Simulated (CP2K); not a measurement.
# SiF3 (trifluorosilyl) at UHF/3-21G

What is the energy change on altering one bond length of SiF3 (trifluorosilyl) at UHF/3-21G? 

The calculation is run with CP2K 2026.2.

## 1. The structure to begin with

SiF3: 4 atoms, total charge 0, spin state doublet. As SMILES, `F[Si](F)F`. The coordinates come from a PBE0-D4/def2-TZVP relaxation.

Bond lengths: F1–Si2 1.581 Å, Si2–F3 1.581 Å, Si2–F4 1.581 Å. Angles: F1–Si2–F3 107.9°, F1–Si2–F4 107.9°, F3–Si2–F4 107.9°.

## 2. The energy at UHF/3-21G

molecule.inp reads:

```
&FORCE_EVAL
  METHOD QS
  &DFT
    BASIS_SET_FILE_NAME ./3_21g.basis
    POTENTIAL_FILE_NAME POTENTIAL
    MULTIPLICITY 2
    UNRESTRICTED_KOHN_SHAM T
    &QS
      METHOD GAPW
      EPS_DEFAULT 1.0E-10
    &END
    &MGRID
      CUTOFF 280
      REL_CUTOFF 50
      NGRIDS 4
    &END
    &POISSON
      PERIODIC NONE
      POISSON_SOLVER WAVELET
    &END
    &SCF
      SCF_GUESS ATOMIC
      EPS_SCF 1.0E-07
      MAX_SCF 100
      ADDED_MOS 5
      &DIAGONALIZATION
        ALGORITHM STANDARD
      &END
      &MIXING
        METHOD DIRECT_P_MIXING
        ALPHA 0.4
      &END
    &END
    &XC
      &XC_FUNCTIONAL NONE
      &END
      &HF
        FRACTION 1
        &SCREENING
          EPS_SCHWARZ 1.0E-10
        &END
        &MEMORY
          MAX_MEMORY 1050
        &END
      &END
    &END
    &PRINT
      &MOMENTS
        PERIODIC F
        REFERENCE COM
        MAX_MOMENT 1
      &END
      &MO ON
        ENERGIES T
        OCCUPATION_NUMBERS T
        NDIGITS 6
        &EACH
          QS_SCF 0
        &END
        ADD_LAST NUMERIC
      &END
      &LOWDIN ON
      &END
      &HIRSHFELD OFF
      &END
    &END
  &END
  &SUBSYS
    &CELL
      ABC 12.1 12.1 12.1
      PERIODIC NONE
    &END
    &COORD
      F      6.939555     5.395970     6.996670
      Si     5.871955     6.116070     6.079250
      F      5.160445     5.010760     5.200630
      F      6.646865     7.089240     5.103330
    &END
    &KIND F
      BASIS_SET 3-21G
      POTENTIAL ALL
      LEBEDEV_GRID 194
      RADIAL_GRID 100
    &END
    &KIND Si
      BASIS_SET 3-21G
      POTENTIAL ALL
      LEBEDEV_GRID 194
      RADIAL_GRID 100
    &END
  &END
&END

&GLOBAL
  PROJECT_NAME molecule
  RUN_TYPE ENERGY
  PRINT_LEVEL MEDIUM
&END
```

On the command line:

```bash
OMP_NUM_THREADS=1 cp2k.psmp molecule.inp > molecule.out
```

The log of the run:

```text
CP2K| version string:                                       CP2K version 2026.2
 CP2K| Input file name                                              molecule.inp

 GLOBAL| Basis set file name                                       ./3_21g.basis
 GLOBAL| Potential file name                                           POTENTIAL
 GLOBAL| Coordinate file name                                      __STD_INPUT__
 GLOBAL| Method name                                                        CP2K
 GLOBAL| Project name                                                   molecule
 GLOBAL| Run type                                                         ENERGY
 GLOBAL| FFT library                                                       FFTW3
 GLOBAL| Diagonalization library                                       ScaLAPACK
 GLOBAL| Global print level                                               MEDIUM
 GLOBAL| Total number of message passing processes                             1
 GLOBAL| Number of threads for this process                                    1
 GLOBAL| CPU model name                                                  UNKNOWN

 CELL| Volume [angstrom^3]:                                          1771.561000
 CELL| Vector a [angstrom]:      12.100     0.000     0.000   |a| =    12.100000
 CELL| Vector b [angstrom]:       0.000    12.100     0.000   |b| =    12.100000
 CELL| Vector c [angstrom]:       0.000     0.000    12.100   |c| =    12.100000
 CELL| Angle (b,c), alpha [degree]:                                    90.000000
 CELL| Angle (a,c), beta  [degree]:                                    90.000000
 CELL| Angle (a,b), gamma [degree]:                                    90.000000
 CELL| Numerically orthorhombic:                                             YES
 CELL| Periodicity                                                          NONE

 GENERATE|  Preliminary Number of Bonds generated:                             0
 GENERATE|  Achieved consistency in connectivity generation.

 DFT| Spin unrestricted (spin-polarized) Kohn-Sham calculation               UKS
 DFT| Multiplicity                                                             2
 DFT| Number of spin states                                                    2
 DFT| Charge                                                                   0
 DFT| Self-interaction correction (SIC)                                       NO
 DFT| Cutoffs: density                                              1.000000E-10
 DFT|          gradient                                             1.000000E-10
 DFT|          tau                                                  1.000000E-10
 DFT|          cutoff_smoothing_range                               0.000000E+00
 DFT| XC density smoothing                                                  NONE
 DFT| XC derivatives                                                          PW

 FUNCTIONAL| NO EXCHANGE-CORRELATION FUNCTIONAL USED.

 QS| Method:                                                                GAPW
 QS| Density plane wave grid type                        NON-SPHERICAL FULLSPACE
 QS| Number of grid levels:                                                    4
 QS| Density cutoff [a.u.]:                                                140.0
 QS| Multi grid cutoff [a.u.]: 1) grid level                               140.0
 QS|                           2) grid level                                46.7
 QS|                           3) grid level                                15.6
 QS|                           4) grid level                                 5.2
 QS| Grid level progression factor:                                          3.0
 QS| Relative density cutoff [a.u.]:                                        25.0
 QS| Interaction thresholds: eps_pgf_orb:                                1.0E-05
 QS|                         eps_filter_matrix:                          0.0E+00
 QS|                         eps_core_charge:                            1.0E-12
 QS|                         eps_rho_gspace:                             1.0E-10
 QS|                         eps_rho_rspace:                             1.0E-10
 QS|                         eps_gvg_rspace:                             1.0E-05
 QS|                         eps_ppl:                                    1.0E-02
 QS|                         eps_ppnl:                                   1.0E-07
 QS| GAPW|      One center basis from orbital basis primitives
 QS| GAPW|                   eps_fit:                                    1.0E-04
 QS| GAPW|                   eps_iso:                                    1.0E-12
 QS| GAPW|                   eps_svd:                                    1.0E-08
 QS| GAPW|                   eps_cpc:                                    1.0E-10
 QS| GAPW|   atom-r-grid: quadrature:                                     GC_LOG
 QS| GAPW|      atom-s-grid:  max l :                                          2
 QS| GAPW|      max_l_rho0 :                                                   2

 ATOMIC KIND INFORMATION

  1. Atomic kind: F                                     Number of atoms:       3

     Orbital Basis Set                                                     3-21G

       Number of orbital shell sets:                                           3
       Number of orbital shells:                                               5
       Number of primitive Cartesian functions:                                6
       Number of Cartesian basis functions:                                    9
[... 159 lines left out ...]
  Step     Update method      Time    Convergence         Total energy    Change
[... 15 lines left out ...]
    14 DIIS/Diag.  0.42E-06    1.1     0.00000101      -584.2445059124 -4.70E-10
    15 DIIS/Diag.  0.19E-06    1.1     0.00000102      -584.2445059124 -2.61E-12
    16 DIIS/Diag.  0.28E-07    1.1     7.1626E-09      -584.2445059124 -3.41E-13

  *** SCF run converged in    16 steps ***

  Electronic density on regular grids:        -28.3714540780       12.6285459220
  Core density on regular grids:               41.0000000000        0.0000000000
  Hard and soft densities (Lebedev):          -44.9477425977      -32.3192029839
  Total Rho_soft + Rho1_hard - Rho1_soft      -40.9999936918
  Total charge density (r-space):               0.0000063082
  Total Rho_soft + Rho0_soft (g-space):         0.0000060239

  Overlap energy of the core charge distribution:               0.00000015026006
  Self energy of the core charge distribution:               -439.35057629912205
  Core Hamiltonian energy:                                   -172.77062208289237
  Hartree energy:                                              62.51338442595198
  Exchange-correlation energy:                                  0.00000000000000
  Hartree-Fock Exchange energy:                               -50.83205390886513

  GAPW| Exc from hard and soft atomic rho1:                     0.00000000000000
  GAPW| local Eh = 1 center integrals:                         16.19536180222259

  Total energy:                                              -584.24450591244499

 MO| ALPHA EIGENVALUES AND OCCUPATION NUMBERS
 MO|
 MO|  Index      Eigenvalue [a.u.]        Eigenvalue [eV]             Occupation
 MO|      1             -68.468497           -1863.122556               1.000000
 MO|      2             -26.172426            -712.187941               1.000000
 MO|      3             -26.171709            -712.168433               1.000000
[... 22 lines of this table left out ...]
 MO|     26               0.552247              15.027413               0.000000
 MO| Sum:                                                              21.000000
 MO| E(Fermi):           -0.412714 a.u.        -11.230512 eV
 MO| Band gap:            0.605973 a.u.         16.489376 eV

 MO| BETA EIGENVALUES AND OCCUPATION NUMBERS
 MO|
 MO|  Index      Eigenvalue [a.u.]        Eigenvalue [eV]             Occupation
 MO|      1             -68.461401           -1862.929469               1.000000
 MO|      2             -26.167823            -712.062664               1.000000
 MO|      3             -26.167110            -712.043268               1.000000
[... 21 lines of this table left out ...]
 MO|     25               0.447662              12.181492               0.000000
 MO| Sum:                                                              20.000000
 MO| E(Fermi):           -0.631903 a.u.        -17.194955 eV
 MO| Band gap:            0.637751 a.u.         17.354079 eV

  Integrated spin density:                                          1.0000054889
  Integrated absolute spin density:                                 1.0349521651
  Ideal and single determinant S**2 :                    0.750000       0.752585

 !-----------------------------------------------------------------------------!
                     Mulliken Population Analysis

 #  Atom  Element  Kind  Atomic population (alpha,beta) Net charge  Spin moment
       1     F        1         4.789496     4.740072    -0.529568     0.049424
       2     Si       2         6.631515     5.779792     1.588693     0.851723
       3     F        1         4.789493     4.740061    -0.529554     0.049433
       4     F        1         4.789496     4.740075    -0.529571     0.049421
 # Total charge and spin       21.000000    20.000000    -0.000000     1.000000

 !-----------------------------------------------------------------------------!

 LOWDIN POPULATION ANALYSIS

 #  Atom  Element  Kind  Atomic population (alpha,beta) Net charge  Spin moment
       1     F        1         4.719430     4.659145    -0.378576     0.060285
       2     Si       2         6.841711     6.022574     1.135715     0.819136
       3     F        1         4.719430     4.659132    -0.378562     0.060298
       4     F        1         4.719429     4.659149    -0.378578     0.060281
 # Total charge and spin       21.000000    20.000000     0.000000     1.000000

 ELECTRIC/MAGNETIC MOMENTS
  Reference Point [Bohr]             11.57363850     11.19807487     11.09267807
  Charges
    Electronic=    -41.00000000    Core=    41.00000000    Total=    -0.00000000
  Dipoles are based on the traditional operator.
  Dipole moment [Debye]
    X= -0.1575515E+01 Y=  0.1186732E+01 Z=  0.1305110E+01  Total=      2.3651417

 ENERGY| Total FORCE_EVAL ( QS ) energy [hartree]           -584.244505912444993

 MEMORY| Estimated peak process memory [MiB]                                 733

 -------------------------------------------------------------------------------
 ----                             MULTIGRID INFO                            ----
 -------------------------------------------------------------------------------
 count for grid        1:           2172          cutoff [a.u.]          140.00
 count for grid        2:            168          cutoff [a.u.]           46.67
 count for grid        3:            102          cutoff [a.u.]           15.56
 count for grid        4:             25          cutoff [a.u.]            5.19
 total gridlevel count  :           2467

 -------------------------------------------------------------------------------
 -                                                                             -
 -                                T I M I N G                                  -
 -                                                                             -
 -------------------------------------------------------------------------------
 SUBROUTINE                       CALLS  ASD         SELF TIME        TOTAL TIME
                                MAXIMUM       AVERAGE  MAXIMUM  AVERAGE  MAXIMUM
 CP2K                                 1  1.0    0.019    0.019   18.712   18.712
 qs_energies                          1  2.0    0.000    0.000   18.217   18.217
 scf_env_do_scf                       1  3.0    0.000    0.000   17.813   17.813
 scf_env_do_scf_inner_loop           16  4.0    0.001    0.001   17.813   17.813
 qs_ks_update_qs_env                 16  5.0    0.000    0.000   13.006   13.006
 rebuild_ks_matrix                   16  6.0    0.000    0.000   13.005   13.005
 qs_ks_build_kohn_sham_matrix        16  7.0    0.002    0.002   13.005   13.005
 fft_wrap_pw1pw2                    362  9.2    0.006    0.006   11.477   11.477
 fft_wrap_pw1pw2_140                164 10.0    0.208    0.208   10.711   10.711
 pw_poisson_solve                    16  8.0    0.704    0.704    7.182    7.182
 fft3d_s                            363 11.2    6.394    6.394    6.403    6.403
 qs_rho_update_rho_low               17  5.0    0.000    0.000    5.144    5.144
 calculate_rho_elec                  34  6.0    0.206    0.206    5.140    5.140
 density_rs2pw                       34  7.0    0.002    0.002    4.822    4.822
 pw_gather_s                        200 10.7    3.995    3.995    3.995    3.995
 -------------------------------------------------------------------------------

 -------------------------------------------------------------------------------
```

Run time: 19 s. Hardware: 1 thread of Arm Neoverse V1, shared host; peak memory 0.76 GiB.

[end of part 1 of 2]
